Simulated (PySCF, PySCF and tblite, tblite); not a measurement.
# C7H9NO2: conformers and averaged spectra, part 2 of 2

PySCF and tblite. Atoms count from 0. Earlier steps stand in the parts before.

## Step 6: Shieldings, conformer 1: X3LYP/pcSseg-1 in cyclohexane

What the job is given:

```
{"job": {"xc": "X3LYP", "basis": "pcSseg-1", "solvent": "cyclohexane", "kind": "nmr", "pop": false}, "charge": 0, "multiplicity": 1}
C     -2.765412    -0.592944    -0.368798
C     -1.958528     0.702668    -0.444056
N     -0.605851     0.502314     0.005631
C     -0.184278     0.587875     1.300803
C      1.138306     0.262910     1.359483
C      1.542058    -0.043266     0.034271
C      2.857974    -0.443395    -0.431912
O      3.145526    -0.708636    -1.576745
O      3.774173    -0.498950     0.556717
C      0.425849     0.114348    -0.766512
H     -3.782438    -0.419741    -0.709688
H     -2.796757    -0.960381     0.654158
H     -2.310504    -1.356413    -0.995207
H     -1.931922     1.064382    -1.475458
H     -2.424738     1.468994     0.181639
H     -0.858750     0.882621     2.080941
H      1.765182     0.239973     2.226924
H      4.627038    -0.771113     0.185664
H      0.333267    -0.021996    -1.825318
```

What it wrote:

```text
coarse grid: 16416 points
cycle   1  E = -476.8362338493  dE =  1.944e+00  |g| = 1.034e+00  |ddm| = 4.163e+00
cycle   2  E = -476.4689065433  dE =  3.673e-01  |g| = 1.738e+00  |ddm| = 2.590e+00
cycle   3  E = -477.0205117822  dE = -5.516e-01  |g| = 3.127e-01  |ddm| = 1.910e+00
cycle   4  E = -477.0381658894  dE = -1.765e-02  |g| = 8.892e-02  |ddm| = 2.968e-01
cycle   5  E = -477.0392968214  dE = -1.131e-03  |g| = 3.146e-02  |ddm| = 7.354e-02
cycle   6  E = -477.0395118793  dE = -2.151e-04  |g| = 8.454e-03  |ddm| = 3.394e-02
cycle   7  E = -477.0395256227  dE = -1.374e-05  |g| = 3.459e-03  |ddm| = 9.202e-03
cycle   8  E = -477.0395281054  dE = -2.483e-06  |g| = 7.176e-04  |ddm| = 2.895e-03
final grid: 160216 points
cycle   9  E = -477.1359841910  dE = -5.033e-05  |g| = 6.948e-03  |ddm| = 3.465e-02
cycle  10  E = -477.1359751208  dE =  9.070e-06  |g| = 9.592e-03  |ddm| = 1.487e-02
cycle  11  E = -477.1359953464  dE = -2.023e-05  |g| = 1.913e-03  |ddm| = 9.500e-03
cycle  12  E = -477.1359959975  dE = -6.511e-07  |g| = 3.340e-04  |ddm| = 1.675e-03
cycle  13  E = -477.1359960122  dE = -1.472e-08  |g| = 1.846e-04  |ddm| = 3.319e-04
cycle  14  E = -477.1359960180  dE = -5.769e-09  |g| = 4.051e-05  |ddm| = 1.387e-04
cycle  15  E = -477.1359960183  dE = -3.030e-10  |g| = 1.595e-05  |ddm| = 4.468e-05
converged SCF energy = -477.1359960183

GIAO shielding tensors (ppm)
atom      isotropic    diamagn.    paramagn.     s11        s22        s33       span
  0 C      159.604     245.825     -86.221    143.427    152.641    182.744     39.317
  1 C      133.125     242.996    -109.871    112.064    120.948    166.364     54.300
  2 N       58.066     334.340    -276.274    -33.641     35.809    172.031    205.672
  3 C       57.202     253.769    -196.567    -13.813     63.662    121.756    135.569
  4 C       63.964     252.022    -188.058    -13.835     49.505    156.221    170.056
  5 C       60.234     261.764    -201.530      3.146     44.160    133.396    130.249
  6 C       11.163     245.901    -234.738    -85.092     47.124     71.457    156.549
  7 O      -52.264     406.164    -458.428   -237.588   -184.592    265.389    502.977
  8 O      131.237     389.175    -257.938     -4.911    140.260    258.363    263.274
  9 C       49.414     253.161    -203.747    -23.657     44.983    126.917    150.575
 10 H       30.501      26.850       3.652     26.828     26.904     37.773     10.945
 11 H       30.294      30.042       0.252     26.053     29.789     35.040      8.987
 12 H       30.329      30.572      -0.243     26.030     29.941     35.015      8.985
 13 H       27.766      29.863      -2.097     23.139     27.674     32.486      9.348
 14 H       27.822      29.195      -1.372     23.282     27.586     32.599      9.316
 15 H       25.245      32.735      -7.490     21.857     26.169     27.710      5.854
 16 H       24.998      33.283      -8.285     22.073     25.957     26.965      4.892
 17 H       25.681      27.086      -1.406     20.800     22.332     33.910     13.110
 18 H       24.370      34.767     -10.396     20.903     24.331     27.877      6.975
```

Run time: 37 s. Hardware: 1 thread of Arm Neoverse V1, shared host; peak memory 1.2 GiB.

Key values: HOMO -6.34 eV, LUMO -0.49 eV; dipole 4.36 D.

## Step 7: Single-point energy, conformer 1: B3LYP/cc-pVDZ in cyclohexane

The job, as its differences from that of step 6:

```diff
@@ -1,2 +1,2 @@
-{"job": {"xc": "X3LYP", "basis": "pcSseg-1", "solvent": "cyclohexane", "kind": "nmr", "pop": false}, "charge": 0, "multiplicity": 1}
+{"job": {"xc": "B3LYP", "basis": "cc-pVDZ", "solvent": "cyclohexane", "kind": "sp"}, "charge": 0, "multiplicity": 1}
 C     -2.765412    -0.592944    -0.368798
```

What it wrote:

```text
coarse grid: 16416 points
cycle   1  E = -477.1726337767  dE =  1.983e+00  |g| = 1.029e+00  |ddm| = 8.839e+00
cycle   2  E = -476.7781671106  dE =  3.945e-01  |g| = 1.748e+00  |ddm| = 4.183e+00
cycle   3  E = -477.3617064651  dE = -5.835e-01  |g| = 3.331e-01  |ddm| = 2.759e+00
cycle   4  E = -477.3831180493  dE = -2.141e-02  |g| = 8.572e-02  |ddm| = 5.234e-01
cycle   5  E = -477.3842228548  dE = -1.105e-03  |g| = 3.352e-02  |ddm| = 1.414e-01
cycle   6  E = -477.3844781769  dE = -2.553e-04  |g| = 9.291e-03  |ddm| = 6.071e-02
cycle   7  E = -477.3844960779  dE = -1.790e-05  |g| = 3.482e-03  |ddm| = 1.578e-02
cycle   8  E = -477.3844986748  dE = -2.597e-06  |g| = 8.096e-04  |ddm| = 5.063e-03
final grid: 160216 points
cycle   9  E = -477.4093419566  dE = -3.853e-05  |g| = 6.403e-03  |ddm| = 6.291e-02
cycle  10  E = -477.4093356504  dE =  6.306e-06  |g| = 8.310e-03  |ddm| = 2.600e-02
cycle  11  E = -477.4093523669  dE = -1.672e-05  |g| = 1.860e-03  |ddm| = 1.445e-02
cycle  12  E = -477.4093530315  dE = -6.646e-07  |g| = 2.921e-04  |ddm| = 2.742e-03
cycle  13  E = -477.4093530449  dE = -1.340e-08  |g| = 1.385e-04  |ddm| = 5.242e-04
cycle  14  E = -477.4093530483  dE = -3.365e-09  |g| = 4.503e-05  |ddm| = 2.130e-04
cycle  15  E = -477.4093530487  dE = -4.056e-10  |g| = 1.435e-05  |ddm| = 7.728e-05
converged SCF energy = -477.4093530487
```

Wall time 16 s (1 thread of Arm Neoverse V1, shared host); peak memory 0.84 GiB.

This run: HOMO -6.09 eV, LUMO -0.29 eV; dipole 4.05 D.

## Step 8: Shieldings, conformer 2: X3LYP/pcSseg-1 in cyclohexane

What the job is given:

```
{"job": {"xc": "X3LYP", "basis": "pcSseg-1", "solvent": "cyclohexane", "kind": "nmr", "pop": false}, "charge": 0, "multiplicity": 1}
C     -2.641680     0.806213     0.609802
C     -1.956075    -0.030070    -0.469905
N     -0.610361    -0.372289    -0.090492
C     -0.255505    -1.454982     0.660909
C      1.088785    -1.419317     0.881927
C      1.577319    -0.251870     0.239898
C      2.958425     0.195386     0.209101
O      3.897319    -0.364624     0.722580
O      3.117102     1.352151    -0.475853
C      0.487089     0.365364    -0.344370
H     -2.678260     0.256256     1.547095
H     -3.656220     1.049356     0.306187
H     -2.094086     1.730974     0.774303
H     -2.516795    -0.954067    -0.636380
H     -1.922030     0.530190    -1.408266
H     -0.989170    -2.172010     0.973263
H      1.681635    -2.124539     1.426981
H      4.054194     1.599707    -0.462693
H      0.448509     1.267420    -0.921474
```

What it wrote:

```text
coarse grid: 16416 points
cycle   1  E = -476.8351802737  dE =  1.942e+00  |g| = 1.035e+00  |ddm| = 4.166e+00
cycle   2  E = -476.4450815467  dE =  3.901e-01  |g| = 1.766e+00  |ddm| = 2.629e+00
cycle   3  E = -477.0177175440  dE = -5.726e-01  |g| = 3.320e-01  |ddm| = 1.947e+00
cycle   4  E = -477.0379980772  dE = -2.028e-02  |g| = 8.714e-02  |ddm| = 3.101e-01
cycle   5  E = -477.0390870575  dE = -1.089e-03  |g| = 2.902e-02  |ddm| = 6.556e-02
cycle   6  E = -477.0392699277  dE = -1.829e-04  |g| = 6.635e-03  |ddm| = 2.968e-02
cycle   7  E = -477.0392777033  dE = -7.776e-06  |g| = 2.785e-03  |ddm| = 6.714e-03
final grid: 160216 points
cycle   8  E = -477.1359846630  dE = -4.405e-05  |g| = 9.172e-03  |ddm| = 3.730e-02
cycle   9  E = -477.1359500337  dE =  3.463e-05  |g| = 1.560e-02  |ddm| = 2.106e-02
cycle  10  E = -477.1360035297  dE = -5.350e-05  |g| = 2.130e-03  |ddm| = 1.412e-02
cycle  11  E = -477.1360045006  dE = -9.709e-07  |g| = 3.562e-04  |ddm| = 1.896e-03
cycle  12  E = -477.1360045167  dE = -1.610e-08  |g| = 2.124e-04  |ddm| = 3.752e-04
cycle  13  E = -477.1360045247  dE = -7.995e-09  |g| = 5.412e-05  |ddm| = 1.749e-04
cycle  14  E = -477.1360045251  dE = -4.918e-10  |g| = 1.988e-05  |ddm| = 6.035e-05
converged SCF energy = -477.1360045251

GIAO shielding tensors (ppm)
atom      isotropic    diamagn.    paramagn.     s11        s22        s33       span
  0 C      159.652     245.595     -85.943    143.499    152.746    182.710     39.211
  1 C      133.167     243.036    -109.868    112.153    120.962    166.387     54.234
  2 N       59.547     333.599    -274.052    -27.960     37.114    169.487    197.446
  3 C       56.587     253.308    -196.721    -16.361     63.361    122.762    139.123
  4 C       63.065     251.713    -188.648    -19.783     50.588    158.389    178.172
  5 C       60.736     261.108    -200.372      5.944     42.751    133.513    127.570
  6 C       11.859     243.565    -231.706    -85.490     50.453     70.614    156.104
  7 O      -61.195     402.191    -463.386   -260.068   -190.428    266.913    526.981
  8 O      134.174     391.764    -257.590     -3.177    136.378    269.321    272.497
  9 C       50.646     253.090    -202.444    -17.721     44.219    125.440    143.160
 10 H       30.285      29.599       0.686     26.036     29.760     35.059      9.024
 11 H       30.510      26.838       3.672     26.850     26.915     37.765     10.916
 12 H       30.356      30.353       0.003     26.063     29.972     35.033      8.970
 13 H       27.819      29.284      -1.465     23.295     27.543     32.620      9.325
 14 H       27.825      30.246      -2.421     23.182     27.780     32.513      9.331
 15 H       25.181      32.312      -7.132     21.820     26.040     27.683      5.863
 16 H       24.859      33.249      -8.390     22.071     25.990     26.516      4.446
 17 H       25.772      27.735      -1.962     20.859     22.329     34.128     13.269
 18 H       24.517      34.416      -9.898     20.851     24.363     28.337      7.486
```

Run time: 36 s. Hardware: 1 thread of Arm Neoverse V1, shared host; peak memory 1.1 GiB.

In short: HOMO -6.38 eV, LUMO -0.49 eV; dipole 5.52 D.

## Step 9: Single-point energy, conformer 2: B3LYP/cc-pVDZ in cyclohexane

The job, as its differences from that of step 8:

```diff
@@ -1,2 +1,2 @@
-{"job": {"xc": "X3LYP", "basis": "pcSseg-1", "solvent": "cyclohexane", "kind": "nmr", "pop": false}, "charge": 0, "multiplicity": 1}
+{"job": {"xc": "B3LYP", "basis": "cc-pVDZ", "solvent": "cyclohexane", "kind": "sp"}, "charge": 0, "multiplicity": 1}
 C     -2.641680     0.806213     0.609802
```

What it wrote:

```text
coarse grid: 16416 points
cycle   1  E = -477.1713295303  dE =  1.981e+00  |g| = 1.029e+00  |ddm| = 8.836e+00
cycle   2  E = -476.7518855015  dE =  4.194e-01  |g| = 1.778e+00  |ddm| = 4.177e+00
cycle   3  E = -477.3581420376  dE = -6.063e-01  |g| = 3.536e-01  |ddm| = 2.765e+00
cycle   4  E = -477.3826694435  dE = -2.453e-02  |g| = 8.377e-02  |ddm| = 5.441e-01
cycle   5  E = -477.3837443248  dE = -1.075e-03  |g| = 3.031e-02  |ddm| = 1.363e-01
cycle   6  E = -477.3839550436  dE = -2.107e-04  |g| = 6.673e-03  |ddm| = 5.622e-02
cycle   7  E = -477.3839632078  dE = -8.164e-06  |g| = 2.899e-03  |ddm| = 1.128e-02
final grid: 160216 points
cycle   8  E = -477.4093080891  dE = -3.210e-05  |g| = 9.043e-03  |ddm| = 6.280e-02
cycle   9  E = -477.4092699175  dE =  3.817e-05  |g| = 1.575e-02  |ddm| = 3.584e-02
cycle  10  E = -477.4093273707  dE = -5.745e-05  |g| = 2.141e-03  |ddm| = 2.232e-02
cycle  11  E = -477.4093284503  dE = -1.080e-06  |g| = 3.149e-04  |ddm| = 3.658e-03
cycle  12  E = -477.4093284653  dE = -1.499e-08  |g| = 1.789e-04  |ddm| = 5.979e-04
cycle  13  E = -477.4093284711  dE = -5.857e-09  |g| = 5.426e-05  |ddm| = 2.649e-04
cycle  14  E = -477.4093284717  dE = -5.448e-10  |g| = 1.783e-05  |ddm| = 9.497e-05
converged SCF energy = -477.4093284717
```

Wall time 16 s (1 thread of Arm Neoverse V1, shared host); peak memory 0.81 GiB.

This run: HOMO -6.13 eV, LUMO -0.30 eV; dipole 5.20 D.

## Step 10: Averages: properties at X3LYP/pcSseg-1 in cyclohexane

What the job is given:

```
{"job": {"study": "conf", "smiles": "CCn1ccc(C(=O)O)c1", "search": {"seed": 7703, "n_embed": 150, "ff_keep": 22, "window": 3.0, "nmax": 6, "temps": [180, 230, 298.15, 330, 400], "t_ref": 298.15, "order": 0.0005}, "level": {"nmr": {"xc": "X3LYP", "basis": "pcSseg-1", "solvent": "cyclohexane"}, "sp": {"xc": "B3LYP", "basis": "cc-pVDZ", "solvent": "cyclohexane"}, "change": "X3LYP/pcSseg-1; solvent cyclohexane; energies B3LYP/cc-pVDZ", "top": 4}, "kind": "conf"}, "charge": 0, "multiplicity": 1}
C     -2.641680     0.806213     0.609802
C     -1.956075    -0.030070    -0.469905
N     -0.610361    -0.372289    -0.090492
C     -0.255505    -1.454982     0.660909
C      1.088785    -1.419317     0.881927
C      1.577319    -0.251870     0.239898
C      2.958425     0.195386     0.209101
O      3.897319    -0.364624     0.722580
O      3.117102     1.352151    -0.475853
C      0.487089     0.365364    -0.344370
H     -2.678260     0.256256     1.547095
H     -3.656220     1.049356     0.306187
H     -2.094086     1.730974     0.774303
H     -2.516795    -0.954067    -0.636380
H     -1.922030     0.530190    -1.408266
H     -0.989170    -2.172010     0.973263
H      1.681635    -2.124539     1.426981
H      4.054194     1.599707    -0.462693
H      0.448509     1.267420    -0.921474
```

What it wrote:

```text
conformer  sym    E(xTB)   E(DFT)   G(298.15 K)  weight  dipole/D
    1     C1      0.000    0.000    0.037   0.4845    4.053
    2     C1      0.193    0.008    0.000   0.5155    5.197

mean shielding (ppm) by class
class atoms           180 K      230 K   298.15 K      330 K      400 K
  0 C  0            159.629    159.629    159.628    159.628    159.628
  1 C  1            133.147    133.147    133.147    133.147    133.147
  2 N  2             58.837     58.833     58.829     58.828     58.827
  3 C  3             56.882     56.884     56.885     56.885     56.886
  4 C  4             63.496     63.498       63.5     63.501     63.502
  5 C  5             60.495     60.494     60.493     60.492     60.492
  6 C  6             11.525     11.523     11.522     11.521      11.52
  7 O  7            -56.914    -56.888    -56.868    -56.861    -56.851
  8 O  8            132.766    132.758    132.751    132.749    132.746
  9 C  9             50.056     50.052     50.049     50.049     50.047
 10 H  10,11,12      30.379     30.379     30.379     30.379     30.379
 11 H  13,14         27.809     27.809     27.809     27.809     27.809
 12 H  15            25.212     25.212     25.212     25.212     25.212
 13 H  16            24.926     24.926     24.926     24.927     24.927
 14 H  17            25.728     25.728     25.728     25.728     25.728
 15 H  18            24.447     24.446     24.446     24.446     24.446
```

Run time: 1.8 min. Hardware: 1 thread of Arm Neoverse V1, shared host. This counts the runs that the step sums up.

Against the first level, at 298 K (shieldings, ppm; largest changes first):

```csv
atoms,PBE0/pcSseg-1,X3LYP/pcSseg-1 in cyclohexane,change
N2,69.7,58.8,-10.9
O7,-67.5,-56.9,+10.6
C6,18.5,11.5,-6.9
C3,63.5,56.9,-6.6
C9,56.4,50.0,-6.4
C1,139.0,133.1,-5.8
C0,165.0,159.6,-5.4
C5,65.6,60.5,-5.1
C4,67.8,63.5,-4.3
O8,135.3,132.8,-2.5
```

Weights: from PBE0/pcSseg-1 energies 1: 50 %, 2: 50 %; from B3LYP/cc-pVDZ in cyclohexane energies 1: 48 %, 2: 52 % (with a dispersion term where the level has one and the same thermal terms, so they don't follow from the SCF energies alone).

## Step 11: What came out

The summary covers parts 1 to 2.

| quantity | value |
| --- | --- |
| conformers | 2; the first in weight is no. 2 (C1), 50 % at 298 K |
| root-mean-square dipole | 4.46 D |
| averaged ¹³C shifts (PBE0/pcSseg-1) | 168.5, 130.5, 123.4, 121.3, 119.1, 47.9, 21.9 ppm |
| averaged ¹H shifts (PBE0/pcSseg-1) | 7.31, 7.00, 6.51, 5.82, 3.91, 1.39 ppm |

In words: At 298 K conformer 2 holds 50 % of the ensemble (50 % at 180 K, 51 % at 400 K). Among conformers over 5 %, H18 differs by 0.18 ppm, while the average moves by 0.00 ppm from 180 to 400 K. Protons on O, N, S or Se exchange and bind to solvent, so their values hold for the lone molecule only. Going from PBE0/pcSseg-1 to X3LYP/pcSseg-1 in cyclohexane moves N2 most, by 10.9 ppm of raw shielding; the energies behind both averages, dispersion terms included where typed, rank the same conformer first.
